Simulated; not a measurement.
Below is the output of a Python script on the DFT code, driven from Python that makes a geometry optimisation of CH5BFNSi, SMILES FC1NB[SiH2]1. Write a script that gives it. Use: B3LYP, def2-SVP basis, multiplicity 1, D3BJ dispersion.

```json
{"atom": "F", "x (Å)": "0.0753", "y (Å)": "-0.5658", "z (Å)": "2.0888"}
{"atom": "C", "x (Å)": "0.5337", "y (Å)": "-0.1487", "z (Å)": "0.8475"}
{"atom": "N", "x (Å)": "0.3631", "y (Å)": "-1.2270", "z (Å)": "-0.1243"}
{"atom": "B", "x (Å)": "-0.4988", "y (Å)": "-0.5575", "z (Å)": "-1.1289"}
{"atom": "Si", "x (Å)": "-0.5624", "y (Å)": "1.0176", "z (Å)": "-0.0017"}
{"atom": "H", "x (Å)": "1.5835", "y (Å)": "0.2403", "z (Å)": "0.9258"}
{"atom": "H", "x (Å)": "1.3343", "y (Å)": "-1.3640", "z (Å)": "-0.6016"}
{"atom": "H", "x (Å)": "-1.0301", "y (Å)": "-0.8655", "z (Å)": "-2.1566"}
{"atom": "H", "x (Å)": "-1.8461", "y (Å)": "1.2563", "z (Å)": "0.7387"}
{"atom": "H", "x (Å)": "0.1307", "y (Å)": "2.1629", "z (Å)": "-0.5846"}
```

```console
$ python run_opt.py
reference energy    -13872.570431 eV
total energy        -13872.935586 eV
occupied orbitals outside the frozen core (up, down): [23, 23]  frozen: 0  virtual: [76, 76]
pair        before    after (A)
F0-C1        1.3874   1.3860
C1-N2        1.4616   1.4541
C1-Si4       1.8119   1.9574
C1-H5        1.1223   1.1049
N2-B3        1.4833   1.4038
N2-H6        1.0908   1.0213
B3-Si4       1.9379   2.0244
B3-H7        1.1972   1.2011
Si4-H8       1.5010   1.4906
Si4-H9       1.4601   1.4943
final angle F0-C1-N2: 111.24 deg
final angle F0-C1-Si4: 116.06 deg
final angle F0-C1-H5: 106.70 deg
final angle N2-C1-Si4: 89.48 deg
final angle N2-C1-H5: 112.21 deg
final angle C1-N2-B3: 110.17 deg
final angle C1-N2-H6: 120.24 deg
final angle Si4-C1-H5: 120.18 deg
final angle C1-Si4-B3: 72.09 deg
final angle C1-Si4-H8: 112.28 deg
final angle C1-Si4-H9: 114.65 deg
final angle B3-N2-H6: 129.57 deg
final angle N2-B3-Si4: 88.25 deg
final angle N2-B3-H7: 125.64 deg
final angle Si4-B3-H7: 146.05 deg
final angle B3-Si4-H8: 121.70 deg
final angle B3-Si4-H9: 121.58 deg
final angle H8-Si4-H9: 109.00 deg
  atom  mulliken  lowdin
0    F    -0.262   0.009
1    C     0.165  -0.087
2    N    -0.106   0.256
3    B    -0.020  -0.353
4   Si     0.268   0.346
5    H     0.020  -0.025
6    H     0.115   0.030
7    H    -0.023  -0.033
8    H    -0.072  -0.066
9    H    -0.086  -0.075
dipole (e A): [ 0.269  -0.0746 -0.1941]
```

The script that was run (others could print the same):

`run_opt.py`:
```python
"""Relax the CH5BFNSi molecule."""

import itertools

import dft
from ase.data import atomic_numbers, covalent_radii
import numpy as np
import pandas as pd

BASIS_SET = "def2-SVP"
FUNCTIONAL = "B3LYP"
VDW = "d3bj"

geometry_ang = [
    ("F", [0.0753, -0.5658, 2.0888]),
    ("C", [0.5337, -0.1487, 0.8475]),
    ("N", [0.3631, -1.227, -0.1243]),
    ("B", [-0.4988, -0.5575, -1.1289]),
    ("Si", [-0.5624, 1.0176, -0.0017]),
    ("H", [1.5835, 0.2403, 0.9258]),
    ("H", [1.3343, -1.364, -0.6016]),
    ("H", [-1.0301, -0.8655, -2.1566]),
    ("H", [-1.8461, 1.2563, 0.7387]),
    ("H", [0.1307, 2.1629, -0.5846]),
]
geometry = dft.Crystal.molecule()
for symbol, xyz in geometry_ang:
    geometry = geometry.atom(symbol, xyz)

base = geometry.calculation()
base = base.basis(gaussian=BASIS_SET).functional(FUNCTIONAL, dispersion=VDW)
symbols = [site.symbol for site in geometry.cartesian_sites]
start = np.array([site.position_ang for site in geometry.cartesian_sites], dtype=float)
r = base.relax(force_tolerance=0.005).run().report
end = np.array(r["positions_ang"])

print("reference energy %16.6f eV" % r["reference_energy_ev"])
print("total energy     %16.6f eV" % r["free_energy_ev"])
print("occupied orbitals outside the frozen core (up, down):", r["n_occupied"], " frozen:", r["n_frozen"], " virtual:", r["n_virtual"])

# pairs closer than 1.2 times the sum of covalent radii, before or after
radius = [covalent_radii[atomic_numbers[s]] for s in symbols]
span = lambda where, i, j: np.linalg.norm(where[i] - where[j])
bonded = [(i, j) for i, j in itertools.combinations(range(len(symbols)), 2) if min(span(start, i, j), span(end, i, j)) < 1.2 * (radius[i] + radius[j])]
print("pair        before    after (A)")
for i, j in bonded:
    print(f"{symbols[i]}{i}-{symbols[j]}{j}".ljust(10), f"{span(start, i, j):8.4f} {span(end, i, j):8.4f}")
for first, second in list(itertools.combinations(bonded, 2)):
    shared = set(first) & set(second)
    if shared and symbols[(j := shared.pop())] != "H":
        i, k = sorted((set(first) | set(second)) - {j})
        u, v = end[i] - end[j], end[k] - end[j]
        angle = np.degrees(np.arccos(np.clip(u @ v / np.linalg.norm(u) / np.linalg.norm(v), -1, 1)))
        print(f"final angle {symbols[i]}{i}-{symbols[j]}{j}-{symbols[k]}{k}: {angle:.2f} deg")

charges = r["charge_distribution"]
table = pd.DataFrame({"atom": symbols, "mulliken": charges["mulliken_charges_e"], "lowdin": charges["lowdin_charges_e"]})
print(table.round(3).to_string())
print("dipole (e A):", np.round(charges["dipole_moment_e_ang"], 4) + 0.0)
with open("ch5bfnsi_opt.xyz", "w") as handle:
    handle.write(f"{len(symbols)}\nrelaxed CH5BFNSi\n")
    handle.writelines(f"{s:2s} {x:11.6f} {y:11.6f} {z:11.6f}\n" for s, (x, y, z) in zip(symbols, end))
```

Total energies depend on the basis set; only differences at equal settings carry meaning. The end point is the stationary point reached from this start; no frequency run checks that it is a minimum, and the basis set is modest. The Löwdin charges here are taken after orthogonalising the functions within each atom; they differ from plain Löwdin charges, and their signs can be unphysical. Total less reference energy is the dispersion correction. b3lyp holds the VWN-RPA fit, as in Gaussian; the form of ORCA and Turbomole is b3lyp5. Finished in 73 s on 1 thread of Arm Neoverse V1 (shared host), peak memory 0.32 GiB.

(Lines on the test bed's own set-up are left out of the output.)
